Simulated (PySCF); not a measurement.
# [(OH)2Cr(mu-O)2Cu(OH)2]2-: magnetic exchange, part 2 of 2

PySCF 2.14.0. Atoms count from 0.

## 5. Magnetic exchange: CASSCF and SC-NEVPT2/def2-SVP H:def2-SV(P) (9,6) in water

Job settings and geometry (Å):

```
{"job": {"kind": "cas", "xc": "PBE0", "basis": {"default": "def2-SVP", "H": "def2-SV(P)"}, "grid": 1, "active": "bridge", "max": 6, "zfs": false, "npt": 2, "solvent": "water"}, "charge": -2, "high_spin_multiplicity": 4, "spin_sites": [[[0], 2], [[1], 1]]}
Cr    -1.490200    -0.111100    -0.144400
Cu     1.118200    -0.111100    -0.144400
O     -0.299700     1.128100    -0.144400
O     -0.299700    -1.350300    -0.144400
O     -2.459400    -0.111100     1.300700
H     -2.242900     0.555300     1.971500
O     -2.459400    -0.111100    -1.589400
H     -2.242900     0.555300    -2.260200
O      2.442000    -1.474000    -0.144400
H      2.746100    -1.787200     0.721900
O      2.442000     1.251900    -0.144400
H      2.746100     1.565000     0.721900
```

Level: CASSCF and SC-NEVPT2/def2-SVP H:def2-SV(P) spin states, IEF-PCM water.

The program printed:

```text
start orbitals: natural orbitals of the high-spin PBE0 determinant (converged)
active space: 9 electrons in 6 orbitals, 49 closed; orbitals optimised for multiplicities 4 2
macro   0  E = -3133.0669264948  dE =  0.000e+00  |g| = 1.012e+00
macro   1  E = -3133.1542828425  dE = -8.736e-02  |g| = 4.495e-01
macro   2  E = -3133.1807302061  dE = -2.645e-02  |g| = 3.494e-01
macro   3  E = -3133.1859855178  dE = -5.255e-03  |g| = 9.509e-02
macro   4  E = -3133.1868855721  dE = -9.001e-04  |g| = 4.451e-02
macro   5  E = -3133.1870032619  dE = -1.177e-04  |g| = 6.615e-02
macro   6  E = -3133.1866774522  step rejected
macro   7  E = -3133.1869969712  step rejected
macro   8  E = -3133.1870148473  dE = -1.159e-05  |g| = 3.305e-02
macro   9  E = -3133.1870846750  dE = -6.983e-05  |g| = 1.293e-01
macro  10  E = -3133.1869052264  step rejected
macro  11  E = -3133.1871047583  dE = -2.008e-05  |g| = 1.076e-01
...
macro  60  E = -3133.1877178809  dE = -9.363e-08  |g| = 7.861e-04
macro  61  E = -3133.1877179717  dE = -9.077e-08  |g| = 4.390e-04
macro  62  E = -3133.1877180404  dE = -6.875e-08  |g| = 3.106e-04
macro  63  E = -3133.1877181144  dE = -7.401e-08  |g| = 5.512e-04
macro  64  E = -3133.1877182295  dE = -1.151e-07  |g| = 7.979e-04
macro  65  E = -3133.1877183936  dE = -1.641e-07  |g| = 8.322e-04
macro  66  E = -3133.1877185505  dE = -1.569e-07  |g| = 5.409e-04
macro  67  E = -3133.1877186585  dE = -1.080e-07  |g| = 2.699e-04
macro  68  E = -3133.1877187490  dE = -9.048e-08  |g| = 4.446e-04
macro  69  E = -3133.1877188050  dE = -5.600e-08  |g| = 2.203e-04
CASSCF converged, mean energy = -3133.1877188050
2S+1 = 4  root 0  E(CAS) = -3133.18815009  E(NEVPT2) = -3135.01348665  occupations 2.000 1.999 1.999 1.001 1.001 1.000
2S+1 = 2  root 0  E(CAS) = -3133.18728752  E(NEVPT2) = -3135.01218057  occupations 2.000 1.999 1.999 1.005 1.001 0.995
```

It took 24 s on 1 thread of Intel Xeon Platinum 8488C, shared host; peak memory 0.74 GiB.

The solvent's field is frozen at that of the high-spin determinant; only differences between these total energies have meaning.

J and the spin gap of this run are not to be taken as properties: an active orbital stays filled, so NEVPT2 hangs on an arbitrary choice.

## 6. Magnetic exchange: CASSCF and SC-NEVPT2/def2-SVP H:def2-SV(P), X2C (9,6) in water

The job, as its differences from that of step 5:

```diff
@@ -1,2 +1,2 @@
-{"job": {"kind": "cas", "xc": "PBE0", "basis": {"default": "def2-SVP", "H": "def2-SV(P)"}, "grid": 1, "active": "bridge", "max": 6, "zfs": false, "npt": 2, "solvent": "water"}, "charge": -2, "high_spin_multiplicity": 4, "spin_sites": [[[0], 2], [[1], 1]]}
+{"job": {"kind": "cas", "xc": "B3LYP", "basis": {"default": "def2-SVP", "H": "def2-SV(P)"}, "grid": 1, "active": "bridge", "max": 6, "zfs": false, "npt": 2, "solvent": "water", "x2c": true, "fc": false}, "charge": -2, "high_spin_multiplicity": 4, "spin_sites": [[[0], 2], [[1], 1]]}
 Cr    -1.490200    -0.111100    -0.144400
```

Level: CASSCF and SC-NEVPT2/def2-SVP H:def2-SV(P) spin states, scalar X2C, IEF-PCM water.

The program printed:

```text
start orbitals: natural orbitals of the high-spin B3LYP determinant (converged)
active space: 9 electrons in 6 orbitals, 49 closed; orbitals optimised for multiplicities 4 2
macro   0  E = -3150.0971374455  dE =  0.000e+00  |g| = 1.145e+00
macro   1  E = -3150.2048018452  dE = -1.077e-01  |g| = 4.617e-01
macro   2  E = -3150.2359377489  dE = -3.114e-02  |g| = 3.881e-01
macro   3  E = -3150.2426055633  dE = -6.668e-03  |g| = 1.144e-01
macro   4  E = -3150.2438560786  dE = -1.251e-03  |g| = 5.118e-02
macro   5  E = -3150.2439951960  dE = -1.391e-04  |g| = 7.289e-02
macro   6  E = -3150.2436356048  step rejected
macro   7  E = -3150.2439881696  step rejected
macro   8  E = -3150.2440073289  dE = -1.213e-05  |g| = 3.016e-02
macro   9  E = -3150.2440797692  dE = -7.244e-05  |g| = 7.908e-02
macro  10  E = -3150.2440907332  dE = -1.096e-05  |g| = 2.455e-01
macro  11  E = -3150.2439517310  step rejected
...
macro  60  E = -3150.2447066226  dE = -9.686e-08  |g| = 1.286e-03
macro  61  E = -3150.2447067087  dE = -8.605e-08  |g| = 5.902e-04
macro  62  E = -3150.2447067768  dE = -6.817e-08  |g| = 3.851e-04
macro  63  E = -3150.2447068586  dE = -8.177e-08  |g| = 1.007e-03
macro  64  E = -3150.2447069837  dE = -1.251e-07  |g| = 1.417e-03
macro  65  E = -3150.2447071468  dE = -1.631e-07  |g| = 1.281e-03
macro  66  E = -3150.2447072972  dE = -1.503e-07  |g| = 5.966e-04
macro  67  E = -3150.2447074093  dE = -1.122e-07  |g| = 4.050e-04
macro  68  E = -3150.2447075127  dE = -1.033e-07  |g| = 8.413e-04
macro  69  E = -3150.2447075737  dE = -6.106e-08  |g| = 2.255e-04
CASSCF converged, mean energy = -3150.2447075737
2S+1 = 4  root 0  E(CAS) = -3150.24513054  E(NEVPT2) = -3152.09144765  occupations 2.000 1.999 1.999 1.001 1.001 1.000
2S+1 = 2  root 0  E(CAS) = -3150.24428461  E(NEVPT2) = -3152.09017180  occupations 2.000 1.999 1.999 1.005 1.001 0.995
```

Run time: 50 s. Hardware: 1 thread of Intel Xeon Platinum 8488C, shared host; peak memory 0.74 GiB.

The solvent's field is frozen at that of the high-spin determinant; only differences between these total energies have meaning.

J and the spin gap of this run are not to be taken as properties: an active orbital stays filled, so NEVPT2 hangs on an arbitrary choice.

## 7. Magnetic exchange: PBE0/def2-SVP H:def2-SV(P) in water, other SCF options

Job settings and geometry (Å):

```
{"job": {"kind": "bs", "xc": "PBE0", "basis": {"default": "def2-SVP", "H": "def2-SV(P)"}, "grid": 1, "solvent": "water", "scf": {"max_cycle": 59}}, "charge": -2, "high_spin_multiplicity": 4, "spin_sites": [[[0], 2], [[1], 1]]}
Cr    -2.816031    -0.209946    -0.272873
Cu     2.113063    -0.209946    -0.272873
O     -0.566343     2.131771    -0.272873
O     -0.566343    -2.551662    -0.272873
O     -4.647528    -0.209946     2.457933
H     -4.238408     1.049350     3.725544
O     -4.647528    -0.209946    -3.003489
H     -4.238408     1.049350    -4.271100
O      4.614647    -2.785418    -0.272873
H      5.189305    -3.377272     1.364174
O      4.614647     2.365715    -0.272873
H      5.189305     2.957380     1.364174
```

Method: PBE0/def2-SVP H:def2-SV(P) high-spin and broken-symmetry single points, IEF-PCM water.

The program printed:

```text
high-spin state, multiplicity 4
final grid: 55864 points
cycle   1  E = -3095.8606127300  dE =  3.758e+01  |g| = 4.198e+00  |ddm| = 3.721e+00
cycle   2  E = -2856.2114716854  dE =  2.396e+02  |g| = 6.394e+00  |ddm| = 1.705e+01
cycle   3  E = -3119.9961354459  dE = -2.638e+02  |g| = 4.156e+00  |ddm| = 1.674e+01
cycle   4  E = -3097.7175056691  dE =  2.228e+01  |g| = 4.526e+00  |ddm| = 4.754e+00
cycle   5  E = -3078.9180392649  dE =  1.880e+01  |g| = 6.189e+00  |ddm| = 6.104e+00
cycle   6  E = -3084.3598558934  dE = -5.442e+00  |g| = 6.007e+00  |ddm| = 1.886e+00
cycle   7  E = -3079.5298907349  dE =  4.830e+00  |g| = 6.416e+00  |ddm| = 1.553e+00
cycle   8  E = -3077.4687038262  dE =  2.061e+00  |g| = 5.946e+00  |ddm| = 1.292e+00
cycle   9  E = -3077.1590314098  dE =  3.097e-01  |g| = 5.964e+00  |ddm| = 8.130e-02
cycle  10  E = -3107.3337820574  dE = -3.017e+01  |g| = 4.506e+00  |ddm| = 4.015e+00
[... 39 cycles left out ...]
cycle  50  E = -3114.6808933820  dE = -3.196e+00  |g| = 4.530e+00  |ddm| = 1.890e+00
cycle  51  E = -3114.1344646088  dE =  5.464e-01  |g| = 4.617e+00  |ddm| = 2.809e+00
cycle  52  E = -3088.3204897096  dE =  2.581e+01  |g| = 5.469e+00  |ddm| = 4.917e+00
cycle  53  E = -3117.1808123956  dE = -2.886e+01  |g| = 4.468e+00  |ddm| = 4.144e+00
cycle  54  E = -3081.4519536039  dE =  3.573e+01  |g| = 5.512e+00  |ddm| = 5.927e+00
cycle  55  E = -3063.7030952402  dE =  1.775e+01  |g| = 4.554e+00  |ddm| = 8.155e+00
cycle  56  E = -3101.5740420770  dE = -3.787e+01  |g| = 4.521e+00  |ddm| = 8.836e+00
cycle  57  E = -3074.4962974154  dE =  2.708e+01  |g| = 5.349e+00  |ddm| = 5.055e+00
cycle  58  E = -3118.2940133528  dE = -4.380e+01  |g| = 4.130e+00  |ddm| = 6.694e+00
cycle  59  E = -3124.0148602700  dE = -5.721e+00  |g| = 4.116e+00  |ddm| = 3.022e+00
SCF not converged, last energy = -3124.0148602700

broken-symmetry state, M_S = 0.5, start: spins of the second site flipped
final grid: 55864 points
cycle   1  E = -3052.8759020700  dE =  7.077e+01  |g| = 5.158e+00  |ddm| = 1.521e+01
cycle   2  E = -2844.6934917167  dE =  2.082e+02  |g| = 4.974e+00  |ddm| = 1.750e+01
cycle   3  E = -3053.7300652571  dE = -2.090e+02  |g| = 4.957e+00  |ddm| = 1.392e+01
cycle   4  E = -3056.0981439072  dE = -2.368e+00  |g| = 4.727e+00  |ddm| = 2.417e+00
cycle   5  E = -3074.0834784377  dE = -1.799e+01  |g| = 4.833e+00  |ddm| = 3.139e+00
cycle   6  E = -3075.6301935042  dE = -1.547e+00  |g| = 4.746e+00  |ddm| = 1.077e+00
cycle   7  E = -3053.6974124472  dE =  2.193e+01  |g| = 4.780e+00  |ddm| = 2.226e+00
cycle   8  E = -3053.5162178418  dE =  1.812e-01  |g| = 4.812e+00  |ddm| = 7.820e-02
cycle   9  E = -3114.9609251280  dE = -6.144e+01  |g| = 4.889e+00  |ddm| = 5.570e+00
cycle  10  E = -3112.9855692535  dE =  1.975e+00  |g| = 4.913e+00  |ddm| = 1.790e+00
[... 39 cycles left out ...]
cycle  50  E = -3086.7134087769  dE = -9.884e-01  |g| = 5.367e+00  |ddm| = 1.564e+00
cycle  51  E = -3094.3623232789  dE = -7.649e+00  |g| = 4.782e+00  |ddm| = 5.594e+00
cycle  52  E = -3119.5444674981  dE = -2.518e+01  |g| = 4.381e+00  |ddm| = 5.324e+00
cycle  53  E = -3066.9888521752  dE =  5.256e+01  |g| = 5.847e+00  |ddm| = 1.181e+01
cycle  54  E = -3073.0707604045  dE = -6.082e+00  |g| = 5.343e+00  |ddm| = 7.962e+00
cycle  55  E = -3048.8761145091  dE =  2.419e+01  |g| = 5.162e+00  |ddm| = 1.561e+01
cycle  56  E = -3100.7703334812  dE = -5.189e+01  |g| = 4.731e+00  |ddm| = 1.526e+01
cycle  57  E = -3076.4338053220  dE =  2.434e+01  |g| = 5.259e+00  |ddm| = 3.707e+00
cycle  58  E = -3076.1963051126  dE =  2.375e-01  |g| = 5.225e+00  |ddm| = 4.723e-01
cycle  59  E = -3112.1522457693  dE = -3.596e+01  |g| = 4.700e+00  |ddm| = 4.341e+00
SCF not converged, last energy = -3112.1522457693

<S^2> high spin = 6.0760, broken symmetry = 2.0672
E(HS) - E(BS) = -2603542.94 cm-1
J_noodleman = 1301771.47 cm-1
J_unprojected = 867847.65 cm-1
J_yamaguchi = 649456.69 cm-1
```

Run time: 97 s. Hardware: 1 thread of Intel Xeon Platinum 8488C, shared host; peak memory 1.1 GiB.

Diagnosis: the input is at fault (coordinates in bohr read as angstrom), so numbers printed on the way are no properties; the log names what stopped the run.

## 8. Spin gaps side by side

J for H = −2J S1·S2; the gap is low spin less high spin (projected; unprojected where the broken-symmetry state collapsed; or NEVPT2):

```
step                                                      level  geometry  J (cm⁻¹)  gap (kcal/mol)  time
   2                        PBE0/def2-SVP H:def2-SV(P) in water       one       131             1.1  38 s
   3  CASSCF and SC-NEVPT2/def2-SVP H:def2-SV(P) (3,3) in water       one        39             0.3  13 s
   4                       TPSSh/def2-SVP H:def2-SV(P) in water       one       161             1.4  60 s
```

CASSCF times leave out a start SCF that an earlier step had already made.

## 9. What came out

What follows sums up all 2 parts.

| quantity | value |
| --- | --- |
| J (Yamaguchi) (step 2, PBE0/def2-SVP H:def2-SV(P) in water) | 131 cm⁻¹ |
| low less high spin, projected (step 2, PBE0/def2-SVP H:def2-SV(P) in water) | 1.1 kcal/mol |
| J | 39 (CASSCF and SC-NEVPT2/def2-SVP H:def2-SV(P) (3,3) in water) to 161 cm⁻¹ (TPSSh/def2-SVP H:def2-SV(P) in water) |
| runs | 1 failed, 0 ended on unsound input |

**Reading.** Step 5 is set aside for J and the spin gap: an active orbital stays filled, so NEVPT2 hangs on an arbitrary choice. The levels with a meaningful J put the high-spin state lower (ferromagnetic coupling), from 39 to 161 cm⁻¹. The functionals give up to 4 times the NEVPT2 value: they tend to spread the spin over bridges and ligands, while a small active space tends to give too little.
